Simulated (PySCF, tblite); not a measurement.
# C₆H₅F₃Se: geometry, infrared bands and NMR shifts

Aim: predict the infrared bands and NMR shifts of C₆H₅F₃Se (`C[C@@H]([SeH])C#CC(F)=C(F)F`).

Computed with tblite 0.8.0 and PySCF 2.14.0, with density-fitted response routines of our own, on a single molecule in the gas phase. Atoms are numbered from 0 throughout.

**1. Starting geometry**

15 atoms, charge 0, multiplicity 1; geometry from: force field or distance geometry start.

Bonds of the start (Å): C0–C1 1.51, C1–Se2 1.93, C1–C3 1.46, C3–C4 1.22, C4–C5 1.42, C5–F6 1.36, C5–C7 1.34, C7–F8 1.33, C7–F9 1.36, C0–H10 1.10, C0–H11 1.11, C0–H12 1.14, C1–H13 1.12, Se2–H14 1.51.

**2. Optimising the geometry with GFN2-xTB**

The job: settings as JSON, then the geometry in Å.

```
{"job": {"kind": "relax", "xc": "GFN2-xTB", "basis": "xTB"}, "charge": 0, "multiplicity": 1}
C     -1.976200     1.480100    -0.095600
C     -1.758500     0.008000    -0.325100
Se    -2.057000    -0.494300    -2.164700
C     -0.395100    -0.373900     0.014200
C      0.736200    -0.710700     0.332100
C      2.060100    -1.080500     0.696800
F      2.203600    -2.197600     1.456900
C      3.148900    -0.390000     0.349700
F      3.103300     0.709700    -0.396800
F      4.335600    -0.892300     0.796000
H     -1.077800     1.912700     0.358800
H     -2.200200     1.951300    -1.071900
H     -2.904100     1.638300     0.553800
H     -2.436500    -0.605900     0.316300
H     -0.786800    -0.946800    -2.853800
```

The run is started by

```bash
OMP_NUM_THREADS=1 python probes_run.py task.json out
```

This one command runs all jobs of the session in turn.

Standard output:

```text
step      E/eV     max force
  0    -888.18048    2.109
  1    -888.39251    2.938
  2    -888.43210    3.748
  3    -888.58822    0.628
  4    -888.62062    0.612
  5    -888.65273    0.755
  6    -888.67627    0.421
  7    -888.68918    0.243
  8    -888.69611    0.282
  9    -888.70393    0.242
 10    -888.71083    0.252
 11    -888.71499    0.151
 12    -888.71690    0.110
 13    -888.71853    0.124
 14    -888.72070    0.151
 15    -888.72264    0.122
 16    -888.72396    0.101
 17    -888.72500    0.098
 18    -888.72627    0.125
 19    -888.72767    0.128
 20    -888.72877    0.080
 21    -888.72947    0.068
 22    -888.73011    0.064
 23    -888.73101    0.093
 24    -888.73220    0.113
 25    -888.73353    0.088
 26    -888.73497    0.102
 27    -888.73671    0.117
 28    -888.73874    0.133
 29    -888.74073    0.144
 30    -888.74243    0.102
 31    -888.74399    0.115
 32    -888.74572    0.159
 33    -888.74781    0.148
 34    -888.74975    0.113
 35    -888.75129    0.177
 36    -888.75324    0.122
 37    -888.75618    0.157
 38    -888.75877    0.143
 39    -888.76251    0.168
 40    -888.76571    0.177
 41    -888.76914    0.245
 42    -888.77426    0.281
 43    -888.77837    0.200
 44    -888.78265    0.121
 45    -888.78412    0.134
 46    -888.78685    0.131
 47    -888.78823    0.089
 48    -888.78917    0.079
 49    -888.78989    0.078
 50    -888.79113    0.099
 51    -888.79269    0.110
 52    -888.79428    0.117
 53    -888.79545    0.097
 54    -888.79662    0.114
 55    -888.79798    0.132
 56    -888.80057    0.133
 57    -888.80344    0.151
 58    -888.80705    0.151
 59    -888.81054    0.152
 60    -888.81430    0.238
 61    -888.81204    0.300
 62    -888.82121    0.188
 63    -888.82610    0.203
 64    -888.82932    0.625
 65    -888.84559    0.175
 66    -888.85151    0.146
 67    -888.85344    0.411
 68    -888.86031    0.102
 69    -888.86252    0.097
 70    -888.86768    0.145
 71    -888.86985    0.136
 72    -888.87803    0.120
 73    -888.88008    0.101
 74    -888.88117    0.077
 75    -888.88193    0.105
 76    -888.88266    0.068
 77    -888.88343    0.049
 78    -888.88380    0.051
 79    -888.88424    0.055
 80    -888.88470    0.056
 81    -888.88525    0.054
 82    -888.88571    0.048
 83    -888.88601    0.037
 84    -888.88626    0.036
 85    -888.88651    0.042
 86    -888.88672    0.040
 87    -888.88691    0.030
 88    -888.88711    0.041
 89    -888.88737    0.043
 90    -888.88764    0.034
 91    -888.88784    0.035
 92    -888.88798    0.031
 93    -888.88814    0.025
 94    -888.88832    0.030
 95    -888.88848    0.024
 96    -888.88856    0.020
 97    -888.88860    0.017
 98    -888.88866    0.019
 99    -888.88874    0.026
100    -888.88888    0.045
101    -888.88906    0.058
102    -888.88928    0.051
103    -888.88948    0.028
104    -888.88963    0.027
105    -888.88977    0.042
106    -888.88993    0.062
107    -888.89013    0.070
108    -888.89040    0.057
109    -888.89064    0.039
110    -888.89074    0.031
111    -888.89088    0.021
112    -888.89097    0.023
113    -888.89101    0.013
114    -888.89102    0.009
```

Relaxation path: (not every step is listed)

| step | energy from step 0 (eV) | largest force (eV/Å) |
| --- | --- | --- |
| 0 | 0.0000 | 2.1092 |
| 1 | -0.2120 | 2.9384 |
| 2 | -0.2516 | 3.7482 |
| 3 | -0.4077 | 0.6282 |
| 4 | -0.4401 | 0.6116 |
| 5 | -0.4723 | 0.7551 |
| 6 | -0.4958 | 0.4209 |
| 7 | -0.5087 | 0.2434 |
| 8 | -0.5156 | 0.2816 |
| 18 | -0.5458 | 0.1246 |
| 28 | -0.5583 | 0.1334 |
| 38 | -0.5783 | 0.1434 |
| 48 | -0.6087 | 0.0792 |
| 58 | -0.6266 | 0.1507 |
| 68 | -0.6798 | 0.1020 |
| 78 | -0.7033 | 0.0511 |
| 88 | -0.7066 | 0.0408 |
| 98 | -0.7082 | 0.0186 |
| 108 | -0.7099 | 0.0566 |
| 109 | -0.7102 | 0.0389 |
| 110 | -0.7103 | 0.0308 |
| 111 | -0.7104 | 0.0207 |
| 112 | -0.7105 | 0.0227 |
| 113 | -0.7105 | 0.0133 |
| 114 | -0.7105 | 0.0090 |

Distances of close pairs at the start and the end, largest changes first:

| bond | before (Å) | after (Å) | change (Å) |
| --- | --- | --- | --- |
| C1–Se2 | 1.930 | 2.022 | +0.092 |
| Se2–H14 | 1.514 | 1.447 | -0.067 |
| C0–H12 | 1.144 | 1.088 | -0.056 |
| C7–F9 | 1.364 | 1.322 | -0.042 |
| C1–C3 | 1.456 | 1.432 | -0.024 |
| C1–H13 | 1.117 | 1.095 | -0.022 |
| C0–H11 | 1.107 | 1.088 | -0.019 |
| C3–C4 | 1.222 | 1.206 | -0.016 |

The final coordinates are the input of the step that follows.

**3. Vibrational analysis with GFN2-xTB**

The job: settings as JSON, then the geometry in Å.

```
{"job": {"kind": "ir", "xc": "GFN2-xTB", "basis": "xTB"}, "charge": 0, "multiplicity": 1}
C     -1.911172     1.429024    -0.207910
C     -1.731130    -0.081187    -0.176436
Se    -2.203920    -0.901869    -1.963297
C     -0.394773    -0.465084     0.164296
C      0.759488    -0.747097     0.370980
C      2.075496    -1.131062     0.684437
F      2.235907    -2.264187     1.394219
C      3.155849    -0.435909     0.315491
F      3.085045     0.690041    -0.383900
F      4.410763    -0.753030     0.584414
H     -1.731037     1.842474     0.782801
H     -1.209314     1.884340    -0.904112
H     -2.924590     1.678681    -0.514425
H     -2.442007    -0.555069     0.508881
H     -1.179017    -0.182075    -2.688662
```

Standard output:

```text
mode    cm-1     km/mol
  1      11.3      0.54
  2      49.5      0.26
  3      53.9      1.16
  4     113.6      0.04
  5     145.2      1.98
  6     172.0     15.36
  7     196.5      2.91
  8     216.2      1.26
  9     236.0      3.05
 10     251.1      1.36
 11     333.7      3.99
 12     383.5      7.03
 13     425.9     23.49
 14     430.4      5.41
 15     483.1      1.70
 16     490.0      1.73
 17     511.8      2.32
 18     519.7      0.80
 19     661.7      4.59
 20     706.2     14.35
 21     905.7     96.29
 22     996.4     59.89
 23    1050.9     72.34
 24    1068.6     22.00
 25    1110.4    172.39
 26    1142.7     12.94
 27    1212.8    214.67
 28    1234.4     21.17
 29    1328.1     63.33
 30    1402.7      6.93
 31    1474.1      6.35
 32    1480.0      4.55
 33    1725.0    198.12
 34    2048.9    403.68
 35    2331.2     74.97
 36    2912.9      8.37
 37    3027.1     22.38
 38    3034.4     10.09
 39    3039.1     12.08
```

The strongest bands and the atoms that carry them (share of the mass-weighted mode):

| cm⁻¹ | km/mol | atoms |
| --- | --- | --- |
| 906 | 96.3 | H12 16 %, C1 14 %, C5 14 %, C0 13 % |
| 1051 | 72.3 | H12 22 %, H10 14 %, C5 13 %, H13 13 % |
| 1110 | 172.4 | C5 31 %, H13 19 %, F6 16 % |
| 1213 | 214.7 | C7 72 %, F8 15 %, F9 13 % |
| 1328 | 63.3 | C5 35 %, C1 22 %, C3 16 %, C4 15 % |
| 1725 | 198.1 | C7 54 %, C5 43 % |
| 2049 | 403.7 | H14 99 % |
| 2331 | 75.0 | C4 50 %, C3 49 % |

**4. NMR shieldings: PBE0/pcSseg-1**

The job, as its differences from that of step 3:

```diff
@@ -1,2 +1,2 @@
-{"job": {"kind": "ir", "xc": "GFN2-xTB", "basis": "xTB"}, "charge": 0, "multiplicity": 1}
+{"job": {"kind": "nmr", "xc": "PBE0", "basis": "pcSseg-1"}, "charge": 0, "multiplicity": 1}
 C     -1.911172     1.429024    -0.207910
```

Method: GIAO PBE0/pcSseg-1 NMR shielding, non-relativistic, gas phase.

Standard output:

```text
coarse grid: 66672 points
cycle   1  E = -2931.3313224500  dE =  6.205e-01  |g| = 1.037e+00  |ddm| = 4.174e+00
cycle   2  E = -2931.1449050335  dE =  1.864e-01  |g| = 1.355e+00  |ddm| = 2.053e+00
cycle   3  E = -2931.4491025409  dE = -3.042e-01  |g| = 2.955e-01  |ddm| = 1.442e+00
cycle   4  E = -2931.4615678536  dE = -1.247e-02  |g| = 1.587e-01  |ddm| = 3.433e-01
cycle   5  E = -2931.4671419515  dE = -5.574e-03  |g| = 4.844e-02  |ddm| = 1.467e-01
cycle   6  E = -2931.4676135957  dE = -4.716e-04  |g| = 1.270e-02  |ddm| = 4.521e-02
cycle   7  E = -2931.4676468424  dE = -3.325e-05  |g| = 3.715e-03  |ddm| = 1.478e-02
cycle   8  E = -2931.4676494969  dE = -2.655e-06  |g| = 8.177e-04  |ddm| = 4.827e-03
final grid: 142000 points
cycle   9  E = -2931.4675991560  dE =  9.108e-08  |g| = 1.135e-03  |ddm| = 3.173e-03
cycle  10  E = -2931.4675987655  dE =  3.904e-07  |g| = 1.695e-03  |ddm| = 3.352e-03
cycle  11  E = -2931.4675994554  dE = -6.899e-07  |g| = 2.528e-04  |ddm| = 2.024e-03
cycle  12  E = -2931.4675994704  dE = -1.497e-08  |g| = 5.430e-05  |ddm| = 2.310e-04
cycle  13  E = -2931.4675994710  dE = -6.526e-10  |g| = 1.338e-05  |ddm| = 4.954e-05
converged SCF energy = -2931.4675994710

GIAO shielding tensors (ppm)
atom      isotropic    diamagn.    paramagn.     s11        s22        s33       span
  0 C      156.451     246.309     -89.859    134.301    150.966    184.085     49.784
  1 C      154.523     246.731     -92.208    143.293    152.465    167.810     24.517
  2 Se    1421.049    2997.498   -1576.449    648.516   1396.258   2218.372   1569.856
  3 C       68.245     262.499    -194.253     -8.594      0.385    212.946    221.540
  4 C      108.610     262.101    -153.491     36.987     41.215    247.627    210.640
  5 C       62.668     251.144    -188.476     18.135     76.654     93.214     75.079
  6 F      358.933     469.045    -110.112    318.719    376.567    381.512     62.792
  7 C       12.691     251.991    -239.300    -51.374     32.461     56.985    108.359
  8 F      284.488     477.953    -193.466    258.337    277.399    317.727     59.390
  9 F      257.708     468.065    -210.357    216.267    272.234    284.623     68.356
 10 H       29.803      29.552       0.251     24.995     27.065     37.350     12.354
 11 H       30.057      30.059      -0.002     27.075     28.662     34.434      7.359
 12 H       29.740      28.717       1.024     24.959     28.214     36.048     11.088
 13 H       28.275      29.310      -1.035     24.489     25.546     34.790     10.301
 14 H       28.621      29.686      -1.065     21.572     26.848     37.444     15.872
```

Wall time 47 s (1 thread of Intel Xeon Platinum 8488C, shared host); peak memory 0.95 GiB.

Shifts follow as δ = σ(reference) − σ, with reference shieldings (ppm) from runs at the same level and on the same kind of geometry: 1H TMS 31.72, 13C TMS 186.9, 19F CFCl3 170.9, 77Se Me2Se 1758. The references are single molecules in the gas phase, so shifts against H2O, NH3, PH3, H3PO4 or CFCl3 are not on the usual liquid scales and can be off by tens of ppm. Atoms listed in one row are averaged.

| atoms | environment | σ (ppm) | δ (ppm) |
| --- | --- | --- | --- |
| C7 | fully substituted alkene carbon | 12.7 | 174.2 |
| C5 | fully substituted alkene carbon | 62.7 | 124.3 |
| C3 | alkyne carbon | 68.2 | 118.7 |
| C4 | alkyne carbon | 108.6 | 78.3 |
| C1 | propargylic sp3 CH bonded to Se | 154.5 | 32.4 |
| C0 | methyl carbon | 156.5 | 30.5 |
| H13 | hydrogen on a propargylic sp3 CH bonded to Se | 28.28 | 3.44 |
| H14 | hydrogen on a selenium bonded to C | 28.62 | 3.10 |
| H10, H11, H12 | hydrogen on a methyl carbon | 29.87 | 1.85 |
| Se2 | selenium bonded to C, H | 1421 | 337 |
| F9 | vinylic fluorine | 257.7 | -86.8 |
| F8 | vinylic fluorine | 284.5 | -113.5 |
| F6 | vinylic fluorine | 358.9 | -188.0 |

The run also stored atomic charges by several schemes (e):

| atoms | Mulliken | IAO | Hirshfeld | ESP fit |
| --- | --- | --- | --- | --- |
| C0 | -0.17 | -0.41 | -0.12 | -0.61 |
| C1 | -0.45 | -0.20 | -0.01 | 0.04 |
| Se2 | -0.08 | 0.00 | 0.00 | -0.22 |
| C3 | 0.23 | 0.00 | -0.03 | -0.18 |
| C4 | -0.10 | -0.09 | -0.08 | -0.04 |
| C5 | 0.04 | 0.18 | 0.04 | 0.02 |
| F6 | -0.25 | -0.25 | -0.08 | -0.12 |
| C7 | 0.56 | 0.53 | 0.16 | 0.36 |
| F8 | -0.23 | -0.23 | -0.06 | -0.12 |
| F9 | -0.23 | -0.22 | -0.06 | -0.13 |

Mayer bond orders: C0–C1 1.00, C1–Se2 1.04, C1–C3 0.98, C3–C4 2.37, C4–C5 1.06, C5–F6 0.96, C5–C7 1.70, C7–F8 1.03, C7–F9 1.01.

**5. Results**

```
                                                              quantity                                      value
                             strongest single infrared mode (GFN2-xTB)                      2049 cm⁻¹, 404 km/mol
                                          zero-point energy (GFN2-xTB)                              55.6 kcal/mol
                                13C shifts against TMS (PBE0/pcSseg-1)  174.2, 124.3, 118.7, 78.3, 32.4, 30.5 ppm
1H shifts against TMS (PBE0/pcSseg-1, means over atoms taken as alike)                       3.44, 3.10, 1.85 ppm
                             77Se shifts against Me2Se (PBE0/pcSseg-1)                                    337 ppm
                              19F shifts against CFCl3 (PBE0/pcSseg-1)                  -86.8, -113.5, -188.0 ppm
```

In words: Over 114 steps the energy fell by 0.711 eV; of the close pairs, C1–Se2 changed most, 1.930 to 2.022 Å. No mode is imaginary among the 39: a minimum at this level. The strongest single mode, at 2049 cm⁻¹, moves mainly H14. Unscaled tight-binding wavenumbers are off by several per cent, some by more. Its intensities can rank the bands wrongly. At PBE0/pcSseg-1: The widest tensor belongs to Se2: span 1570 ppm, with a paramagnetic part of -1576 ppm. Spin-orbit coupling is left out, which matters for shieldings and couplings at and beside the heavy atoms.
